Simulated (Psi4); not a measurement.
# GeTe (SMILES [Ge][Te]): MP2/def2-TZVP (core potential)

Aim: the vertical ionisation energy of GeTe at MP2/def2-TZVP (core potential), from 2 runs. 

The results are computed with Psi4 1.11.

## Step 1: The molecule

GeTe: 2 atoms, total charge 0, spin state singlet. As SMILES, `[Ge][Te]`. Geometry: the measured bond length.

Bond lengths: Ge1–Te2 2.340 Å.

## Step 2: The energy at MP2/def2-TZVP (core potential)

gete.py

```python
import psi4

psi4.set_memory('1600 MB')
psi4.set_num_threads(1)
psi4.core.set_output_file('run.log', False)

m = psi4.geometry("""
0 1
Ge     0.000000     0.000000     0.000000
Te     0.000000     0.000000     2.340165
symmetry c1
no_reorient
no_com
""")

psi4.set_options({
    'basis': 'def2-TZVP',
    'puream': True,
    'e_convergence': 1e-09,
    'd_convergence': 1e-08,
    'scf_type': 'pk',
    'num_frozen_docc': 13,
    'mp2_type': 'conv',
})

energy_value, wavefunction = psi4.energy("mp2", molecule=m, return_wfn=True)
print(f'mp2 energy: {energy_value:.10f} Eh')
for k, v in sorted(psi4.core.scalar_variables().items()):
    print(f'{k:45s} {v:18.10f}')
```

The run is started by

```
$ python gete.py
```

run.log:

```text
[...]
    !!!  WARNING: ECP capability is in beta. Please check occupations closely.  !!!
[...]
  Running in c1 symmetry.
[...]
  Nuclear repulsion =  173.666428561473225
[...]
  Multiplicity = 1
[...]
  Nalpha       = 28
  Nbeta        = 28
[...]
    Number of basis functions: 98
[...]
   @RHF iter   1: -2340.79971330051785   -4.77339e+00   2.88857e-02 ADIIS/DIIS
[...]
   @RHF iter  14: -2342.40440182813245   -1.40972e-11   9.08562e-09 DIIS
[...]
    Orbital Energies [Eh]
    ---------------------
    Doubly Occupied:
       1A   -405.280234     2A    -52.187289     3A    -46.274013
       4A    -46.274013     5A    -46.272316     6A     -7.229170
       7A     -7.097926     8A     -5.202234     9A     -5.202234
      10A     -5.197163    11A     -5.064138    12A     -5.063821
      13A     -5.063821    14A     -1.921696    15A     -1.919322
      16A     -1.919322    17A     -1.918755    18A     -1.918755
      19A     -1.677668    20A     -1.677668    21A     -1.670674
      22A     -1.670674    23A     -1.669303    24A     -0.807094
      25A     -0.564466    26A     -0.347363    27A     -0.325527
      28A     -0.325527
[...]
  @RHF Final Energy: -2342.40440182813245
   => Energetics <=
    Nuclear Repulsion Energy =            173.6664285614732250
    One-Electron Energy =               -3708.6572876401455687
    Two-Electron Energy =                1192.5864572505402066
    Total Energy =                      -2342.4044018281319950
[...]
 Multipole Moments:
 ------------------------------------------------------------------------------------
     Multipole            Electronic (a.u.)      Nuclear  (a.u.)        Total (a.u.)
 ------------------------------------------------------------------------------------
 L = 1.  Multiply by 2.5417464519 to convert [e a0] to [Debye]
 Dipole X            :         -0.0000001            0.0000000           -0.0000001
 Dipole Y            :          0.0000004            0.0000000            0.0000004
 Dipole Z            :       -106.8918081          106.1345025           -0.7573056
 Magnitude           :                                                    0.7573056
[...]
	SCS-MP2 Total Energy (a.u.)        : -2343.01391172495732
	SOS-MP2 Total Energy (a.u.)        : -2342.93409705240538
	SCSN-MP2 Total Energy (a.u.)       : -2342.82582329920706
[...]
	SOS-PI-MP2 Total Energy (a.u.)     : -2343.02237958978412
[...]
	MP2 Total Energy (a.u.)            : -2343.08525853268247
[...]
```

The script printed:

```text
mp2 energy: -2343.0852585327 Eh
CURRENT CORRELATION ENERGY                         -0.6808567046
CURRENT ENERGY                                  -2343.0852585327
CURRENT REFERENCE ENERGY                        -2342.4044018281
DD SOLVATION ENERGY                                 0.0000000000
HF KINETIC ENERGY                                2177.9856830543
HF POTENTIAL ENERGY                             -4520.3900848824
HF TOTAL ENERGY                                 -2342.4044018281
HF VIRIAL RATIO                                     2.0754911844
MP2 CORRELATION ENERGY                             -0.6808567046
MP2 DOUBLES ENERGY                                 -0.6808567046
MP2 OPPOSITE-SPIN CORRELATION ENERGY               -0.4414126869
MP2 SAME-SPIN CORRELATION ENERGY                   -0.2394440177
MP2 SINGLES ENERGY                                  0.0000000000
MP2 TOTAL ENERGY                                -2343.0852585327
NUCLEAR REPULSION ENERGY                          173.6664285615
ONE-ELECTRON ENERGY                             -3708.6572876401
PCM POLARIZATION ENERGY                             0.0000000000
PE ENERGY                                           0.0000000000
SCF ITERATION ENERGY                            -2342.4044018281
SCF ITERATIONS                                     14.0000000000
SCF TOTAL ENERGY                                -2342.4044018281
SCS(N)-MP2 CORRELATION ENERGY                      -0.4214214711
SCS(N)-MP2 TOTAL ENERGY                         -2342.8258232992
SCS-MP2 CORRELATION ENERGY                         -0.6095098968
SCS-MP2 TOTAL ENERGY                            -2343.0139117250
SCS-MP2-VDW CORRELATION ENERGY                     -0.6847302481
SCS-MP2-VDW TOTAL ENERGY                        -2343.0891320762
SOS-MP2 CORRELATION ENERGY                         -0.5296952243
SOS-MP2 TOTAL ENERGY                            -2342.9340970524
SOS-PI-MP2 CORRELATION ENERGY                      -0.6179777617
SOS-PI-MP2 TOTAL ENERGY                         -2343.0223795898
TWO-ELECTRON ENERGY                              1192.5864572505
```

Run time: 6.9 s. Hardware: 1 thread of Intel Xeon 6975P-C (Granite Rapids), shared host; peak memory 0.58 GiB.

## Step 3: The doublet cation

input.in

```
memory 1600 mb

molecule geom {
  1 2
  Ge
  Te 1 2.340165
  units angstrom
  symmetry c1
  no_reorient
  no_com
}

set {
  reference       uhf
  puream          true
  e_convergence   1e-09
  d_convergence   1e-08
  scf_type        pk
  num_frozen_docc 13
  mp2_type        conv
  maxiter         100
}

energy_value = energy('mp2/def2-TZVP')
```

The run is started by

```
$ psi4 -n 1 input.in input.out
```

input.out:

```text
[...]
    !!!  WARNING: ECP capability is in beta. Please check occupations closely.  !!!
[...]
  Running in c1 symmetry.
[...]
  Nuclear repulsion =  173.666428561473225
[...]
  Multiplicity = 2
[...]
  Nalpha       = 28
  Nbeta        = 27
[...]
    Number of basis functions: 98
[...]
   @UHF iter   1: -2340.66847774083317   -4.83005e+00   2.81465e-02 ADIIS/DIIS
[...]
   @UHF iter  33: -2342.11161111908041   -1.68257e-11   4.85345e-09 DIIS
[...]
   @S^2 Observed:                7.719145061E-01
[...]
    Orbital Energies [Eh]
    ---------------------
    Alpha Occupied:
       1A   -405.520552     2A    -52.427189     3A    -46.514065
       4A    -46.513100     5A    -46.511794     6A     -7.469274
       7A     -7.359134     8A     -5.443247     9A     -5.439737
      10A     -5.435859    11A     -5.334346    12A     -5.320427
      13A     -5.319440    14A     -2.187730    15A     -2.184613
      16A     -2.182453    17A     -2.173803    18A     -2.172228
      19A     -1.917668    20A     -1.917381    21A     -1.911568
      22A     -1.908470    23A     -1.908467    24A     -1.084886
      25A     -0.803414    26A     -0.618007    27A     -0.575401
      28A     -0.572742
    Alpha Virtual:
[...]
  @UHF Final Energy: -2342.11161111908041
   => Energetics <=
    Nuclear Repulsion Energy =            173.6664285614732250
    One-Electron Energy =               -3694.8875706573926436
    Two-Electron Energy =                1179.1095309768386414
    Total Energy =                      -2342.1116111190804077
  UHF NO Occupations:
  HONO-2 :   26  A 1.9965449
  HONO-1 :   27  A 1.9934218
[...]
 Multipole Moments:
 ------------------------------------------------------------------------------------
     Multipole            Electronic (a.u.)      Nuclear  (a.u.)        Total (a.u.)
 ------------------------------------------------------------------------------------
 L = 1.  Multiply by 2.5417464519 to convert [e a0] to [Debye]
 Dipole X            :          0.0000015            0.0000000            0.0000015
 Dipole Y            :         -0.0000106            0.0000000           -0.0000106
 Dipole Z            :         50.7667657          -51.6995702           -0.9328046
 Magnitude           :                                                    0.9328046
[...]
	SCS-MP2 Total Energy (a.u.)        : -2342.67618234174597
	SOS-MP2 Total Energy (a.u.)        : -2342.60219962394331
	SCSN-MP2 Total Energy (a.u.)       : -2342.50223986908031
[...]
	SOS-PI-MP2 Total Energy (a.u.)     : -2342.68396437475394
[...]
	MP2 Total Energy (a.u.)            : -2342.74238302654203
[...]
```

Wall time 7.8 s (1 thread of Intel Xeon 6975P-C (Granite Rapids), shared host); peak memory 0.58 GiB.

## Step 4: Outcome

Level: MP2/def2-TZVP (core potential), 13 core orbitals frozen.

| quantity | value |
| --- | --- |
| singlet GeTe: total energy | -2343.08526 Eh |
| singlet GeTe: HOMO energy (Hartree–Fock orbitals) | -8.86 eV |
| singlet GeTe: LUMO energy (Hartree–Fock orbitals) | 0.20 eV |
| singlet GeTe: HOMO–LUMO gap (Hartree–Fock orbitals) | 9.06 eV |
| singlet GeTe: correlation energy (13 core orbitals frozen) | -680.9 mEh |
| doublet cation: total energy | -2342.74238 Eh |
| doublet cation: HOMO energy (Hartree–Fock orbitals) (highest over α and β) | -14.96 eV |
| doublet cation: LUMO energy (Hartree–Fock orbitals) (lowest over α and β) | -7.37 eV |
| doublet cation: correlation energy (13 core orbitals frozen) | -630.8 mEh |
| doublet cation: ⟨S²⟩ of the reference determinant | 0.772 |
| vertical ionisation energy (to the doublet cation) | 9.330 eV |

**Reading.** The vertical ionisation energy comes to 9.33 eV (900 kJ/mol).
